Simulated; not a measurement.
# NbRu3C (Pm-3m): charge-density difference against the sublattices from a Python script

Aim: a charge-density difference against the sublattices, for NbRu3C (Pm-3m), run from a script.

Computed with an electronic-structure code through its Python package. Level of theory: DFT PBE, plane waves, PAW.

## (1) The system

The structure is cubic, space group Pm-3m (No. 221). Conventional cell: a = 4.065 Å, b = 4.065 Å, c = 4.065 Å, α = 90.00°, β = 90.00°, γ = 90.00°. Around Nb (site symmetry m-3m) lie 12 Ru at 2.87 Å. Ru (site symmetry 4/mmm) is surrounded by 2 C at 2.03 Å. Around C (site symmetry m-3m) lie 6 Ru at 2.03 Å.

No structure file is read: the coordinates are typed or built in the script.

## (2) The script

run_drho.py reads:

```python
"""Density of NbRu3C less that of its sublattices."""

import warnings

import dft
import numpy as np

VECTORS = np.array([
    [4.065138, 0.0, 0.0],
    [0.0, 4.065138, 0.0],
    [0.0, 0.0, 4.065138],
])
SITES = [
    ("Nb", [0.0, 0.0, 0.0]),
    ("Ru", [0.0, 0.5, 0.5]),
    ("Ru", [0.5, 0.0, 0.5]),
    ("Ru", [0.5, 0.5, 0.0]),
    ("C", [0.5, 0.5, 0.5]),
]


def build(cell):
    crystal = dft.Crystal(lattice=dft.Lattice.of(cell))
    for symbol, position in SITES:
        crystal = crystal.atom(symbol, position)
    return crystal

warnings.simplefilter("ignore", dft.DeckWarning)

# same cell, cutoff and mesh for the crystal and its parts
def solve(crystal):
    return (
        crystal.calculation()
        .functional("pbe")
        .occupations("methfessel_paxton", width=0.1)
        .basis(460, grid_basis="typed")
        .kpoints(6, 6, 6)
        .density()
        .run(threads=1)
    )


whole = solve(build(VECTORS))
difference = whole.density().channels[0].density_e_per_ang3.copy()
binding = whole.report["free_energy_ev"]
for element in ["Nb", "Ru", "C"]:
    part = dft.Crystal(lattice=dft.Lattice.of(VECTORS))
    for symbol, position in SITES:
        if symbol == element:
            part = part.atom(symbol, position)
    alone = solve(part)
    difference -= alone.density().channels[0].density_e_per_ang3
    binding -= alone.report["free_energy_ev"]
    print(f"{element} sublattice: {alone.report['n_electrons']:g} electrons, {alone.report['n_iterations']} iterations")

voxel = abs(np.linalg.det(VECTORS)) / difference.size
print(f"energy of the crystal less its unpolarised sublattices: {binding / len(SITES):.4f} eV/atom")
print(f"net charge of the difference {difference.sum() * voxel:.5f} e, charge rearranged {0.5 * np.abs(difference).sum() * voxel:.3f} e")
print(f"extremes {difference.min():.4f} and {difference.max():.4f} e/A^3")
for (symbol, position) in SITES:
    index = tuple(int(round(p * n)) % n for p, n in zip(position, difference.shape))
    print(f"  change of the pseudo-density at the grid point nearest {symbol}: {difference[index]:+.4f} e/A^3")
```

## (3) Running it

Run with:

```sh
$ python run_drho.py
```

The log of the run:

```text
Nb sublattice: 13 electrons, 6 iterations
Ru sublattice: 48 electrons, 6 iterations
C sublattice: 4 electrons, 6 iterations
energy of the crystal less its unpolarised sublattices: -4.1080 eV/atom
net charge of the difference -0.00000 e, charge rearranged 0.996 e
extremes -0.2927 and 0.2111 e/A^3
  change of the pseudo-density at the grid point nearest Nb: -0.0267 e/A^3
  change of the pseudo-density at the grid point nearest Ru: -0.0473 e/A^3
  change of the pseudo-density at the grid point nearest Ru: -0.0473 e/A^3
  change of the pseudo-density at the grid point nearest Ru: -0.0473 e/A^3
  change of the pseudo-density at the grid point nearest C: +0.2111 e/A^3
```

It took 7.8 s on 1 thread of Arm Neoverse V1, shared host; peak memory 0.42 GiB.

## (4) The runs side by side

One row for each of the 4 runs:

```tsv
run	system	energy (eV/atom)	volume (Å³/atom)	SCF cycles	CPU time (s)
1	NbRu3C (5 atoms)	-4487.8954	13.44	6	3
2	Nb (1 atom)	-4546.1306	67.18	6	0.97
3	Ru (3 atoms)	-5876.8186	22.39	6	2.1
4	C (1 atom)	-242.3504	67.18	6	0.72
```

Energies are free energies F = E - TS of the smeared occupations. Totals carry meaning only in balanced differences at one level of theory.

## (5) Summary of results

| quantity | value |
| --- | --- |
| crystal less its sublattices | -4.1080 eV/atom |
| runs compared | 4 |

**Reading.** All 4 runs converged. Caveats:
- For a metal this k-point mesh is coarse: on a finer one energies can move by several to tens of meV an atom and pressures by half a GPa or more, differences at one mesh by less.
- Densities and potentials on the grid are those of the valence electrons, and inside the cores they hang on the potentials used.
- This cell is a computed structure, which may not be the phase found in nature.
- Charge moved counts every rearrangement, bonding and polarisation too, and is no transfer between atoms; the bare sublattices are artificial references.
